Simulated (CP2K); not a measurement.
# PM6 run of C2H6Ge (SMILES C[CH2][GeH])

What is the vertical singlet–triplet gap of C2H6Ge at PM6? 

The calculation is run with CP2K 2026.2.

1 further run of the same task is left out (set aside as unsound or not needed).

## Step 1: Starting point

C2H6Ge has 9 atoms, charge 0, and is taken as a singlet. SMILES: `C[CH2][GeH]`. Geometry: a GFN2-xTB relaxation, a rough one for these elements and not checked as a minimum. This is one conformer, not always the lowest.

Bond lengths: C1–C2 1.527 Å, C2–Ge3 2.036 Å, C1–H4 1.090 Å, C1–H5 1.090 Å, C1–H6 1.089 Å, C2–H7 1.096 Å, C2–H8 1.095 Å, Ge3–H9 1.627 Å. Some angles: C1–C2–Ge3 113.5°, C1–C2–H7 109.4°, C1–C2–H8 109.3°, Ge3–C2–H7 109.9°, Ge3–C2–H8 108.0°, C2–C1–H4 111.4°, C2–C1–H5 110.7°, C2–C1–H6 110.3°, C2–Ge3–H9 91.9°, H7–C2–H8 106.5°.

## Step 2: A single-point energy at PM6

job.inp reads:

```
&GLOBAL
  PROJECT_NAME job
  RUN_TYPE ENERGY
  PRINT_LEVEL MEDIUM
&END GLOBAL

&FORCE_EVAL
  METHOD QUICKSTEP
  &DFT
    &QS
      METHOD PM6
      EPS_DEFAULT 1.0E-10
      &SE
        &COULOMB
          CUTOFF [angstrom] 50
          RC_RANGE [angstrom] 0
        &END COULOMB
        &EXCHANGE
          CUTOFF [angstrom] 50
          RC_RANGE [angstrom] 0
        &END EXCHANGE
      &END SE
    &END QS
    &POISSON
      PERIODIC NONE
      POISSON_SOLVER ANALYTIC
    &END POISSON
    &SCF
      SCF_GUESS ATOMIC
      EPS_SCF 1.0E-07
      MAX_SCF 80
      ADDED_MOS 2
      &DIAGONALIZATION
        ALGORITHM STANDARD
      &END DIAGONALIZATION
      &MIXING
        METHOD DIRECT_P_MIXING
        ALPHA 0.4
      &END MIXING
    &END SCF
    &PRINT
      &MOMENTS
        PERIODIC F
        REFERENCE COM
        MAX_MOMENT 1
      &END MOMENTS
      &MO ON
        ENERGIES T
        OCCUPATION_NUMBERS T
        NDIGITS 6
        &EACH
          QS_SCF 0
        &END EACH
        ADD_LAST NUMERIC
      &END MO
      &HIRSHFELD OFF
      &END HIRSHFELD
    &END PRINT
  &END DFT
  &SUBSYS
    &CELL
      ABC 14.9 14.9 15.7
      PERIODIC NONE
    &END CELL
    &COORD
      UNIT bohr
      C     -1.0789013     1.0404832    -1.0323007
      C      0.6335685    -1.1882031    -0.3803263
      Ge     3.0558950    -0.4617546     2.5186648
      H     -2.3705858     0.5702627    -2.5672496
      H      0.0392874     2.6693515    -1.6169442
      H     -2.1915532     1.5895053     0.6087942
      H      1.6977300    -1.7545729    -2.0640156
      H     -0.5313532    -2.8138778     0.1533513
      H      0.7459127     0.3488056     4.3800450
    &END COORD
    &TOPOLOGY
      &CENTER_COORDINATES
      &END CENTER_COORDINATES
    &END TOPOLOGY
  &END SUBSYS
&END FORCE_EVAL
```

Command:

```bash
$ OMP_NUM_THREADS=1 cp2k.psmp job.inp > job.out
```

The log of the run:

```text
CP2K| version string:                                       CP2K version 2026.2
[...]
 GLOBAL| Method name                                                        CP2K
[...]
 GLOBAL| Run type                                                         ENERGY
[...]
                             - Atoms:                                          9
[...]
                             - Spherical basis functions:                     18
[...]
 Number of electrons:                                                         18
[...]
     1 P_Mix/Diag. 0.40E+00    0.0     0.82173808       -10.0337569434 -1.00E+01
[...]
    24 DIIS/Diag.  0.28E-07    0.0     0.00000003       -14.8688998090 -2.49E-14
  *** SCF run converged in    24 steps ***
  Core-core repulsion energy [eV]:                            860.65488422773126
  Core Hamiltonian energy [eV]:                              -630.33902990481818
  Two-electron integral energy [eV]:                        -1269.83838909973133
  Electronic energy [eV]:                                   -1265.25822445468384
  Total energy [eV]:                                         -404.60334022695258
  Atomic reference energy [eV]:                               406.81571467503920
  Heat of formation [kcal/mol]:                                51.01857082436426
[...]
 SE_DIPOLE| Moment [Debye]          1.73441869      -0.17614533      -0.14645428
 SE_DIPOLE| Derivative [a.u.]       0.00000000       0.00000000       0.00000000
 ENERGY| Total FORCE_EVAL ( QS ) energy [hartree]            -14.868899808984455
[...]
```

It took 0.42 s on 1 thread of Arm Neoverse N1, shared host; peak memory 0.14 GiB.

## Step 3: The triplet

calc.inp reads:

```
&global
 project calc
 run_type ENERGY
 print_level MEDIUM
&end global

&force_eval
 method QUICKSTEP
 &dft
  multiplicity 3
  uks T
  &qs
   method PM6
   eps_default 1.0E-10
   &se
    &coulomb
     cutoff [angstrom] 50
     rc_range [angstrom] 0
    &end coulomb
    &exchange
     cutoff [angstrom] 50
     rc_range [angstrom] 0
    &end exchange
   &end se
  &end qs
  # no periodic images
  &poisson
   periodic NONE
   poisson_solver ANALYTIC
  &end poisson
  &scf
   scf_guess ATOMIC
   eps_scf 1.0E-07
   max_scf 30
   &ot
    minimizer CG
    preconditioner FULL_ALL
   &end ot
   &outer_scf
    eps_scf 1.0E-07
    max_scf 5
   &end outer_scf
  &end scf
  # extra output
  &print
   &moments
    periodic F
    reference COM
    max_moment 1
   &end moments
   &mo_cubes
    nlumo 5
    nhomo -1
    write_cube F
   &end mo_cubes
   &hirshfeld OFF
   &end hirshfeld
  &end print
 &end dft
 # atoms, cell and kinds
 &subsys
  &cell
   abc 14.9 14.9 15.7
   periodic NONE
  &end cell
  &coord
   UNIT bohr
   C     -1.0789013     1.0404832    -1.0323007
   C      0.6335685    -1.1882031    -0.3803263
   Ge     3.0558950    -0.4617546     2.5186648
   H     -2.3705858     0.5702627    -2.5672496
   H      0.0392874     2.6693515    -1.6169442
   H     -2.1915532     1.5895053     0.6087942
   H      1.6977300    -1.7545729    -2.0640156
   H     -0.5313532    -2.8138778     0.1533513
   H      0.7459127     0.3488056     4.3800450
  &end coord
  &topology
   &center_coordinates
   &end center_coordinates
  &end topology
 &end subsys
&end force_eval
```

Command:

```bash
$ OMP_NUM_THREADS=1 cp2k.psmp calc.inp > calc.out
```

The log of the run:

```text
CP2K| version string:                                       CP2K version 2026.2
[...]
 GLOBAL| Method name                                                        CP2K
[...]
 GLOBAL| Run type                                                         ENERGY
[...]
                             - Atoms:                                          9
[...]
                             - Spherical basis functions:                     18
[...]
 Number of electrons:                                                         10
[...]
     1 OT CG       0.15E+00    0.0     0.18531952       -10.9075996025 -1.09E+01
[...]
    14 OT CG       0.10E+01    0.0     0.00000003       -14.8387694891 -1.87E-12
  *** SCF run converged in    14 steps ***
  Core-core repulsion energy [eV]:                            860.65488422773126
  Core Hamiltonian energy [eV]:                              -628.76648281262442
  Two-electron integral energy [eV]:                        -1271.34370788221099
  Electronic energy [eV]:                                   -1264.43833675372980
  Total energy [eV]:                                         -403.78345252599860
  Atomic reference energy [eV]:                               406.81571467503920
  Heat of formation [kcal/mol]:                                69.92563186700229
[...]
 SE_DIPOLE| Moment [Debye]          1.45665232      -0.12910097       0.26794530
 SE_DIPOLE| Derivative [a.u.]       0.00000000       0.00000000       0.00000000
 *** WARNING in qs_scf_post_se.F:140 :: Printing of MO cube files not ***
 *** implemented for Semi-Empirical method.                           ***
 ENERGY| Total FORCE_EVAL ( QS ) energy [hartree]            -14.838769489068497
[...]
```

Run time: 1.6 s. Hardware: 1 thread of Arm Neoverse N1, shared host; peak memory 0.14 GiB.

## Step 4: Results

Level: PM6.

| quantity | value |
| --- | --- |
| singlet: total energy | -14.86890 Eh |
| singlet: dipole moment | 1.75 D |
| singlet: HOMO energy | -8.07 eV |
| singlet: LUMO energy | -1.51 eV |
| singlet: HOMO–LUMO gap | 6.56 eV |
| singlet: heat of formation | 51.0 kcal/mol |
| triplet: total energy | -14.83877 Eh |
| triplet: dipole moment | 1.49 D |
| triplet: heat of formation | 69.9 kcal/mol |
| vertical energy of the triplet above the singlet | 0.820 eV |

At this shape the triplet lies 0.82 eV (79.1 kJ/mol) above the singlet.
